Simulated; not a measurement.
# YHf: one candidate of a structure search, part 2 of 2

Where does this trial cell of YHf go when cell and atoms are let free?

DFT PBE, scalar-relativistic, plane waves, PAW. Earlier steps stand in the parts before.

## Step 4: Final relaxation

The end of the coarse run is made exact in the group found at a tolerance of 0.06 Å and reduced to its primitive cell.

The input, input.yaml:

```yaml
crystal:
  lattice:
    - [0.0, 3.7447828321, 3.7447828321]
    - [3.7447828321, 0.0, 3.7447828321]
    - [3.7447828321, 3.7447828321, 0.0]
  atoms:
    - { symbol: "Y", position: [0.5, 0.5, 0.5] }
    - { symbol: "Y", position: [0.75, 0.75, 0.75] }
    - { symbol: Hf, position: [0.0, 0.0, 0.0] }
    - { symbol: Hf, position: [0.25, 0.25, 0.25] }
basis:
  ecutwfc: 420
kpoints:
  mp_grid: { grid: [12, 12, 12] }
hamiltonian:
  xc: pbe
scf:
  occupations: { method: gaussian, width: 0.1 }
output:
  forces: true
  stress: true
  eigenvalues: true
relax:
  adjacent_minimum: "off"
  f_tol: 0.01
  max_steps: 80
  cell: { stress_tol: 0.05 }
```

Started as:

```sh
$ dft run input.yaml --threads 1 --pin off --max-ram 2048MiB --backend cpu --events-out ev --progress --plain --runs-dir out
```

Output:

```text
Warning: RAYON_NUM_THREADS=1 ignored (pool sized by the plan → 1); use --threads N
Engine: dft, aarch64-unknown-linux-gnu
Pseudopotentials: kind: paw
Pseudopotential: Y, paw, valence charge 11, recommended cutoff 420 eV (normal), Y.paw
Pseudopotential: Hf, paw, valence charge 26, recommended cutoff 420 eV (normal), Hf.paw
Functional definition: PBE
  parameter kappa = 0.804
  parameter beta = 0.06672455060314922
  exchange = pbe_x(kappa = kappa, mu = beta*pi^2/3)
  correlation = pbe_c(beta = beta)
Crystal: 4 atoms, lattice volume = 105.029 Å³
Basis set: ecut = 420 eV, 2085 PW (Γ), exchange–correlation on 72×72×72 points (8 copies of the dense FFT grid, shifted against one another)
Bands: 45, of which v1, the nominal top of the filled ones, is band 37 counted from 1 (36 counted from 0)
Symmetry: 48 space group operations
Space group: Fd-3m (ITA 227), of the structure as read, at distance tolerance 4.7e-5 Å
k-points: 72 of 1728
Non-local potential: Y, projectors of the file, l = 0: 3, l = 1: 2, l = 2: 2, l = 3: 1
Non-local potential: Hf, projectors of the file, l = 0: 3, l = 1: 2, l = 2: 2, l = 3: 3
PAW form: soft (Blöchl's): semilocal exchange-correlation on the pseudo side does not see the compensation charge
PAW one-centre angular grid: Y, 590 points (default); XC on 64 Gauss nodes
PAW one-centre angular grid: Hf, 590 points (default); XC on 64 Gauss nodes
Initial density: superposition of atomic densities (neutral atoms: chi_scale 0, normalization atom), corrected by the library's trained network
Initial wavefunctions: pseudopotential atomic-orbital guess
Functional: x = pbe(κ = 0.804, μ = 0.2195149727645171), c = pbe(β = 0.06672455060314922)
SCF iter   1: F=—  HF=-39138.777639 eV  |F-HF|=—  |Δ(HF+E_count)|=         —  Δρ=3.24e-3  dr2=1.91e-2  ethr=1.77e-3  ⟨swp⟩=4.9  Hψ=10346  notcnv=0
preconditioner: auto → Kerker (q_TF=auto, 2.574 Å⁻¹)  [metal: Δε(μ)=0.003 eV  Ē_g=13.095 eV  σ=0.100 eV  W_gap=0.01  n_scr=26 (ndim 8)  ℏωp=26.6 eV  f_vac=0.000  D(μ)=10.18/eV (n_scr^D=136)]
SCF iter   2: F=—  HF=-39138.776251 eV  |F-HF|=—  |Δ(HF+E_count)|=   1.39e-3  Δρ=1.80e-3  dr2=3.55e-3  ethr=2.59e-5  ⟨swp⟩=2.0  Hψ=4082  notcnv=0
SCF iter   3: F=—  HF=-39138.775613 eV  |F-HF|=—  |Δ(HF+E_count)|=   6.38e-4  Δρ=7.27e-4  dr2=6.30e-4  ethr=4.80e-6  ⟨swp⟩=2.0  Hψ=4690  notcnv=0
SCF iter   4: F=—  HF=-39138.775392 eV  |F-HF|=—  |Δ(HF+E_count)|=   2.21e-4  Δρ=3.42e-4  dr2=1.46e-4  ethr=8.52e-7  ⟨swp⟩=2.0  Hψ=5834  notcnv=0
SCF iter   5: F=—  HF=-39138.775350 eV  |F-HF|=—  |Δ(HF+E_count)|=   4.21e-5  Δρ=1.02e-4  dr2=8.69e-6  ethr=1.98e-7  ⟨swp⟩=2.0  Hψ=4698  notcnv=0
SCF iter   6: F=—  HF=-39138.775359 eV  |F-HF|=—  |Δ(HF+E_count)|=   8.65e-6  Δρ=1.46e-5  dr2=2.02e-7  ethr=1.17e-8  ⟨swp⟩=2.1  Hψ=5898  notcnv=0
SCF iter   7: F=-39138.775359 eV  HF=-39138.775359 eV  |F-HF|=2.48e-9  |Δ(HF+E_count)|=   1.17e-8  Δρ=3.60e-6  dr2=1.67e-8  ethr=1.35e-10  ⟨swp⟩=8.9  Hψ=14162  notcnv=0
SCF 1 converged in 7 iterations: F = -39138.775359 eV  dr2 = 1.67e-8
relax step   1: F+E_penalty+E_count = -39138.77535856 eV  Δ(F+E_penalty+E_count) = +0.000e0 eV  max|allowed force component| = 9.830e-18 eV/Å  Δτ_max = 0.0000 Å  P = +0.416 GPa  Ω = 105.029 Å³  (7 SCF iters, dr2 threshold 1.00e-7 eV, accepted)
Crystal: 4 atoms, lattice volume = 106.124 Å³
Initial density: handed on by an earlier stage of this run
Initial wavefunctions: those handed on with the density
iter 1 solved again at ethr=1.28e-7 eV; its pass at ethr=3.10e-3 eV (dr2=9.49e-5 eV) is discarded
SCF iter   1: F=—  HF=-39138.775905 eV  |F-HF|=—  |Δ(HF+E_count)|=         —  Δρ=2.59e-4  dr2=3.92e-5  ethr=1.28e-7  ⟨swp⟩=3.7  Hψ=17188  notcnv=0
preconditioner: auto → Kerker (q_TF=auto, 2.569 Å⁻¹)  [metal: Δε(μ)=0.004 eV  Ē_g=13.099 eV  σ=0.100 eV  W_gap=0.02  n_scr=26 (ndim 8)  ℏωp=26.5 eV  f_vac=0.000  D(μ)=10.45/eV (n_scr^D=136)]
SCF iter   2: F=—  HF=-39138.775900 eV  |F-HF|=—  |Δ(HF+E_count)|=   5.21e-6  Δρ=1.31e-4  dr2=9.89e-6  ethr=5.29e-8  ⟨swp⟩=2.0  Hψ=5840  notcnv=0
SCF iter   3: F=—  HF=-39138.775899 eV  |F-HF|=—  |Δ(HF+E_count)|=   4.05e-7  Δρ=6.62e-5  dr2=3.23e-6  ethr=1.34e-8  ⟨swp⟩=2.0  Hψ=4248  notcnv=0
SCF iter   4: F=—  HF=-39138.775899 eV  |F-HF|=—  |Δ(HF+E_count)|=   7.12e-8  Δρ=1.96e-5  dr2=4.07e-7  ethr=4.36e-9  ⟨swp⟩=2.0  Hψ=5818  notcnv=0
SCF iter   5: F=-39138.775899 eV  HF=-39138.775899 eV  |F-HF|=4.12e-9  |Δ(HF+E_count)|=   1.34e-7  Δρ=2.83e-6  dr2=8.88e-9  ethr=5.41e-10  ⟨swp⟩=4.4  Hψ=10786  notcnv=0
SCF 2 converged in 5 iterations: F = -39138.775899 eV  dr2 = 8.88e-9
relax step   2: F+E_penalty+E_count = -39138.77589935 eV  Δ(F+E_penalty+E_count) = -5.408e-4 eV  max|allowed force component| = 1.850e-17 eV/Å  Δτ_max = 0.0000 Å  P = -0.222 GPa  Ω = 106.124 Å³  energy of the carried Pulay correction = -1.081e-4 eV  (5 SCF iters, dr2 threshold 4.00e-7 eV, accepted)
Crystal: 4 atoms, lattice volume = 105.741 Å³
iter 1 solved again at ethr=1.50e-8 eV; its pass at ethr=3.10e-3 eV (dr2=1.11e-5 eV) is discarded
SCF iter   1: F=—  HF=-39138.776203 eV  |F-HF|=—  |Δ(HF+E_count)|=         —  Δρ=8.86e-5  dr2=4.54e-6  ethr=1.50e-8  ⟨swp⟩=3.4  Hψ=17048  notcnv=0
preconditioner: auto → Kerker (q_TF=auto, 2.571 Å⁻¹)  [metal: Δε(μ)=0.001 eV  Ē_g=13.091 eV  σ=0.100 eV  W_gap=0.00  n_scr=26 (ndim 8)  ℏωp=26.5 eV  f_vac=0.000  D(μ)=10.38/eV (n_scr^D=136)]
SCF iter   2: F=—  HF=-39138.776205 eV  |F-HF|=—  |Δ(HF+E_count)|=   2.30e-6  Δρ=4.41e-5  dr2=1.10e-6  ethr=6.13e-9  ⟨swp⟩=2.0  Hψ=5884  notcnv=0
SCF iter   3: F=—  HF=-39138.776205 eV  |F-HF|=—  |Δ(HF+E_count)|=   2.82e-8  Δρ=2.37e-5  dr2=3.87e-7  ethr=1.49e-9  ⟨swp⟩=2.0  Hψ=4248  notcnv=0
SCF iter   4: F=-39138.776205 eV  HF=-39138.776205 eV  |F-HF|=2.79e-8  |Δ(HF+E_count)|=   4.07e-8  Δρ=6.37e-6  dr2=4.24e-8  ethr=1.67e-10  ⟨swp⟩=3.0  Hψ=13028  notcnv=0
SCF 3 converged in 4 iterations: F = -39138.776205 eV  dr2 = 4.24e-8
relax step   3: F+E_penalty+E_count = -39138.77620536 eV  Δ(F+E_penalty+E_count) = -3.060e-4 eV  max|allowed force component| = 2.024e-17 eV/Å  Δτ_max = 0.0000 Å  P = -0.002 GPa  Ω = 105.741 Å³  energy of the carried Pulay correction = -7.036e-5 eV  (4 SCF iters, dr2 threshold 1.23e-7 eV, accepted)
Initial wavefunctions: pseudopotential atomic-orbital guess (no wavefunctions were taken with the density)
iter 1 solved again at ethr=1.50e-8 eV; its pass at ethr=3.10e-3 eV (dr2=1.11e-5 eV) is discarded
SCF iter   1: F=—  HF=-39138.776273 eV  |F-HF|=—  |Δ(HF+E_count)|=         —  Δρ=8.27e-6  dr2=4.49e-8  ethr=1.50e-8  ⟨swp⟩=4.1  Hψ=20217  notcnv=0
preconditioner: auto → Kerker (q_TF=auto, 2.571 Å⁻¹)  [metal: Δε(μ)=0.001 eV  Ē_g=13.093 eV  σ=0.100 eV  W_gap=0.00  n_scr=26 (ndim 8)  ℏωp=26.5 eV  f_vac=0.000  D(μ)=10.38/eV (n_scr^D=136)]
SCF iter   2: F=—  HF=-39138.776279 eV  |F-HF|=—  |Δ(HF+E_count)|=   5.92e-6  Δρ=6.30e-6  dr2=3.72e-8  ethr=6.07e-11  ⟨swp⟩=2.4  Hψ=5961  notcnv=0
SCF iter   3: F=—  HF=-39138.776279 eV  |F-HF|=—  |Δ(HF+E_count)|=   2.14e-9  Δρ=2.90e-6  dr2=7.72e-9  ethr=5.03e-11  ⟨swp⟩=2.0  Hψ=5677  notcnv=0
SCF iter   4: F=—  HF=-39138.776279 eV  |F-HF|=—  |Δ(HF+E_count)|=   1.08e-9  Δρ=7.44e-7  dr2=7.90e-10  ethr=1.04e-11  ⟨swp⟩=2.0  Hψ=5944  notcnv=0
SCF iter   5: F=-39138.776279 eV  HF=-39138.776279 eV  |F-HF|=1.46e-11  |Δ(HF+E_count)|=  1.75e-10  Δρ=2.11e-7  dr2=3.84e-11  ethr=1.00e-12  ⟨swp⟩=3.6  Hψ=14941  notcnv=0
SCF 4 converged in 5 iterations: F = -39138.776279 eV  dr2 = 3.84e-11
relax step   4: F+E_penalty+E_count = -39138.77627883 eV  Δ(F+E_penalty+E_count) = -7.347e-5 eV  max|allowed force component| = 2.197e-17 eV/Å  Δτ_max = 0.0000 Å  P = -0.002 GPa  Ω = 105.741 Å³  stress off target by 1.71e-3 GPa  SCF on the basis re-selected at this cell (its energy is not comparable with the rows above)  (5 SCF iters)
basis re-selected at this cell: Δ(F+E_penalty+E_count) = -7.347e-5 eV, ΔP = -0.000 GPa vs the last step (what re-selecting the basis moved, of the pressure what is left beyond the Pulay correction that the steps carried, after the strain that the cell walked since its last selection, with what the two solves' SCF thresholds leave and, on support functions, any second-order correction that the steps lacked; it is no measure of the basis error at this ecutwfc). This SCF's stress stands 1.71e-3 GPa from its target on what of the cell is left free (relax.cell.stress_tol is 5.00e-2 GPa) and its largest allowed force component is 2.20e-17 eV/Å (relax.f_tol is 1.00e-2 eV/Å): within both
SCF converged after 5 iterations
Free energy (F): -39138.776279 eV
Harris-Foulkes:  -39138.776279 eV  (|F-HF|=1.46e-11)
Internal energy: -39138.724354 eV  (E = F + TS)
E sigma→0 (E₀):  -39138.750316 eV
Entropy (-TS):   -0.051925 eV (-12.981 meV/atom)
Fermi energy:    14.158765 eV
--- Per-component energies (eV) ---
  E_band       = -354.930287
  E_kinetic    = 1458.831672
  E_local      = -13656.332041  (includes V_loc(G=0)·N_el)
  E_nonlocal   = -2389.031111
  E_hartree    = 6210.083369
  E_xc         = -945.937623
  E_vxc        = -929.350482  (∫ρ·V_xc dr)
  E_paw        = -19504.853055  (= ΣΔE_a)
  E_vpaw       = 2740.785117  (= ΣTr[D̂ρ^β])
  E_aug_tail   = 0.000004  (compensation charges beyond the density's cutoff)
  E_ewald      = -10311.485568
  E_smearing   = -0.051925  (= −TS)
  E_closure    = -0.000000  (closes the sum)
  Σ components = -39138.776279   (vs F -39138.776279, Δ=0.00e0)
--- Forces (eV/Å), atoms counted from 1 ---
  atom   1  Y     -0.00000000    -0.00000000     0.00000000
  atom   2  Y      0.00000000     0.00000000    -0.00000000
  atom   3  Hf    -0.00000000    -0.00000000     0.00000000
  atom   4  Hf     0.00000000     0.00000000    -0.00000000
  max |Σ_I F_I| component: 1.85e-17 eV/Å
--- Stress (GPa, compression-positive) ---
       -0.001708       0.000000       0.000000
        0.000000      -0.001708       0.000000
        0.000000       0.000000      -0.001708
  P = ⅓ Tr σ = -0.0017 GPa (-0.017 kbar)
--- Band table (eV; the first three rows and the last of 72) ---
  k-point 0: bands = ["-47.7387", "-47.7106", "-28.0459", "-27.9047", "-16.4511", "-16.4511", "-16.4511", "-16.2851", "-16.2851", "-16.2851", "-8.2301", "-8.2301", "-8.2301", "-7.8656", "-7.8656", "-7.8656", "2.2649", "2.2779", "2.2779", "2.2779", "2.2864", "2.2864", "2.2864", "2.2982", "2.2982", "2.2982", "2.3017", "2.3024", "2.3024", "2.3024", "8.3191", "12.1748", "12.1748", "13.8082", "13.8082", "13.8082", "13.8452", "13.8452", "13.8452", "15.8697", "15.8697", "15.8697", "17.9807", "17.9807", "19.0631"]
  k-point 1: bands = ["-47.7384", "-47.7110", "-28.0442", "-27.9066", "-16.4525", "-16.4525", "-16.4509", "-16.2853", "-16.2838", "-16.2838", "-8.2332", "-8.2332", "-8.2296", "-7.8670", "-7.8623", "-7.8623", "2.2652", "2.2780", "2.2780", "2.2780", "2.2862", "2.2867", "2.2867", "2.2977", "2.2977", "2.2981", "2.3017", "2.3024", "2.3024", "2.3024", "8.4013", "12.2253", "12.2253", "13.6052", "13.7680", "13.7680", "13.8226", "13.8959", "13.8959", "15.8206", "15.8206", "15.9597", "17.9394", "17.9394", "19.0348"]
  k-point 2: bands = ["-47.7373", "-47.7120", "-28.0392", "-27.9118", "-16.4560", "-16.4560", "-16.4500", "-16.2861", "-16.2804", "-16.2804", "-8.2413", "-8.2413", "-8.2288", "-7.8700", "-7.8536", "-7.8536", "2.2662", "2.2780", "2.2784", "2.2784", "2.2854", "2.2872", "2.2872", "2.2964", "2.2964", "2.2979", "2.3014", "2.3023", "2.3024", "2.3024", "8.6413", "12.3724", "12.3724", "13.3267", "13.5202", "13.7480", "13.7480", "13.9450", "13.9450", "15.6659", "15.6659", "16.2318", "17.8564", "17.8564", "17.8891"]
  k-point 71: bands = ["-47.7247", "-47.7247", "-27.9760", "-27.9760", "-16.4861", "-16.4861", "-16.3705", "-16.3705", "-16.2489", "-16.2489", "-8.3157", "-8.3157", "-8.0474", "-8.0474", "-7.7798", "-7.7798", "2.2764", "2.2764", "2.2829", "2.2829", "2.2838", "2.2838", "2.2912", "2.2912", "2.2930", "2.2930", "2.2986", "2.2986", "2.3018", "2.3018", "11.1920", "11.1920", "12.1433", "12.1433", "14.2047", "14.2047", "14.3198", "14.3198", "14.6101", "14.6101", "14.9343", "14.9343", "17.0645", "17.0645", "17.1910"]
--- Relaxed structure (3 steps of the walk, 3 accepted, 1 SCFs on fresh bases) ---
  F+E_penalty+E_count = -39138.77627883 eV   max|allowed force component| = 2.197e-17 eV/Å   (the final SCF, on the basis selected at the relaxed cell)
  cell:  # Å, volume = 105.7409 Å³
    - [-5.4775249353627595e-34, 3.7532223479608544, 3.7532223479608544]
    - [3.7532223479608544, -6.6956373119768615e-34, 3.7532223479608544]
    - [3.7532223479608544, 3.7532223479608544, -1.4728809782588814e-34]
  atoms:
    - { symbol: Y, position: [0.49999999999999994, 0.49999999999999994, 0.49999999999999994] }
    - { symbol: Y, position: [0.75, 0.75, 0.75] }
    - { symbol: Hf, position: [-9.696638173124198e-35, 1.1169884304399976e-34, 8.759117907766887e-35] }
    - { symbol: Hf, position: [0.24999999999999997, 0.24999999999999997, 0.24999999999999997] }
```

Wall time 61 s (1 thread of Arm Neoverse V2, shared host); peak memory 0.55 GiB.

Relaxation path:

| step | E - E(step 1) (eV/cell) | largest force component (eV/Å) | pressure (GPa) | volume (Å³) |
| --- | --- | --- | --- | --- |
| 1 | 0.0000 | 0.0000 | 0.42 | 105.03 |
| 2 | -0.0005 | 0.0000 | -0.22 | 106.12 |
| 3 | -0.0008 | 0.0000 | 0.00 | 105.74 |
| 4 | -0.0009 | 0.0000 | 0.00 | 105.74 |

Step 1 is the start. Step 4 repeats the geometry before it on a plane-wave basis chosen anew for that cell, so its energy need not be comparable with the rows above.

Lengths and angles in the start's conventional setting:

|  | before | after | change |
| --- | --- | --- | --- |
| a (Å) | 7.490 | 7.506 | +0.2 % |
| b (Å) | 7.490 | 7.506 | +0.2 % |
| c (Å) | 7.490 | 7.506 | +0.2 % |
| volume (Å³/atom) | 26.26 | 26.44 | +0.7 % |
| shortest distance (Å) | 3.243 | 3.250 | +0.2 % |
| space group (0.01 Å) | Fd-3m | Fd-3m | same |

Forces and stress were held to the start's 48 operations: a distortion of lower symmetry was not tested.

## Step 5: Changing settings: basis.precision f64, occupations.method methfessel_paxton, occupations.width 0.001, eigensolver.kind davidson

input.yaml: that of step 4 with these lines changed.

```diff
@@ -12,2 +12,3 @@
   ecutwfc: 420
+  precision: f64
 kpoints:
@@ -17,7 +18,8 @@
 scf:
-  occupations: { method: gaussian, width: 0.1 }
+  occupations: { method: methfessel_paxton, width: 0.001 }
+  eigensolver: { kind: davidson }
 output:
   forces: true
+  eigenvalues: true
   stress: true
-  eigenvalues: true
 relax:
```

Started as:

```sh
$ dft run input.yaml --threads 1 --pin off --max-ram 2048MiB --backend cpu --events-out ev --progress --plain --runs-dir out
```

Output, shortened:

```text
Warning: RAYON_NUM_THREADS=1 ignored (pool sized by the plan → 1); use --threads N
[...]
[... 4 set-up lines as earlier in the session ...]
[...]
Crystal: 4 atoms, lattice volume = 105.029 Å³
Basis set: ecut = 420 eV, 2085 PW (Γ), exchange–correlation on 72×72×72 points (8 copies of the dense FFT grid, shifted against one another)
Bands: 45, of which v1, the nominal top of the filled ones, is band 37 counted from 1 (36 counted from 0)
[... 2 set-up lines as earlier in the session ...]
k-points: 72 of 1728
[...]
SCF iter   1: F=—  HF=-39138.750669 eV  |F-HF|=—  |Δ(HF+E_count)|=         —  Δρ=3.41e-3  dr2=2.27e-2  ethr=1.77e-3  ⟨swp⟩=5.6  Hψ=12012  notcnv=0
[...]
  atom   4  Hf    -0.00000000    -0.00000000    -0.00000000
[...]
--- Stress (GPa, compression-positive) ---
       -0.000237      -0.000000      -0.000000
       -0.000000      -0.000237      -0.000000
       -0.000000      -0.000000      -0.000237
  P = ⅓ Tr σ = -0.0002 GPa (-0.002 kbar)
--- Band table (eV; the first three rows and the last of 72) ---
[...]
--- Relaxed structure (3 steps of the walk, 3 accepted, 1 SCFs on fresh bases) ---
  F+E_penalty+E_count = -39138.74937978 eV   max|allowed force component| = 2.342e-17 eV/Å   (the final SCF, on the basis selected at the relaxed cell)
  cell:  # Å, volume = 105.7943 Å³
    - [5.740255055808938e-34, 3.7538543471034247, 3.7538543471034247]
    - [3.7538543471034247, 7.937634244995162e-34, 3.7538543471034247]
    - [3.7538543471034247, 3.7538543471034247, 2.3247634900086133e-34]
  atoms:
    - { symbol: Y, position: [0.5, 0.5, 0.5] }
    - { symbol: Y, position: [0.75, 0.75, 0.75] }
    - { symbol: Hf, position: [-5.419201962431463e-35, 6.088859294829544e-35, 8.538130988075489e-37] }
    - { symbol: Hf, position: [0.25, 0.25, 0.25] }
```

Run time: 89 s. Hardware: 1 thread of Arm Neoverse V2, shared host; peak memory 0.51 GiB.

| run | ending | energy change | pressure (GPa) | gap (eV) | force (eV/Å) | cycles | time |
| --- | --- | --- | --- | --- | --- | --- | --- |
| step 4 | converged | 0 | 0.0 | 0.00 | 0.00 | - | 61 s |
| variant | converged | +0.2 meV/atom (σ→0) | 0.0 | 0.00 | 0.00 | 27 | 89 s |

Changing the arithmetic precision, smearing and solver moves the energy by +0.2 meV/atom (σ→0 values), and the final volume goes from 105.74 to 105.79 Å³. Cost: 89 s against 61 s.

## Step 6: Results

The summary covers parts 1 to 2. Changes of volume or cell count from the first structure of part 1.

```
                              quantity                                                                      value
symmetry at the end (tolerance 0.05 Å)                                                space group Fd-3m (No. 227)
                     conventional cell  a = 7.506 Å, b = 7.506 Å, c = 7.506 Å, α = 90.00°, β = 90.00°, γ = 90.00°
                                volume                                                              26.44 Å³/atom
              energy over the elements                                                              +0.33 eV/atom
                       gap on the mesh                                                               none (metal)
```

In words: The space group Fd-3m (No. 227) is kept, and the volume per atom grows by 23.4 % from the first guess. The formation energy is positive, so the separate elements lie lower. No finished test with a distortion of lower symmetry is shown, so the end may be a saddle point. Spin-orbit coupling is left out for Hf.
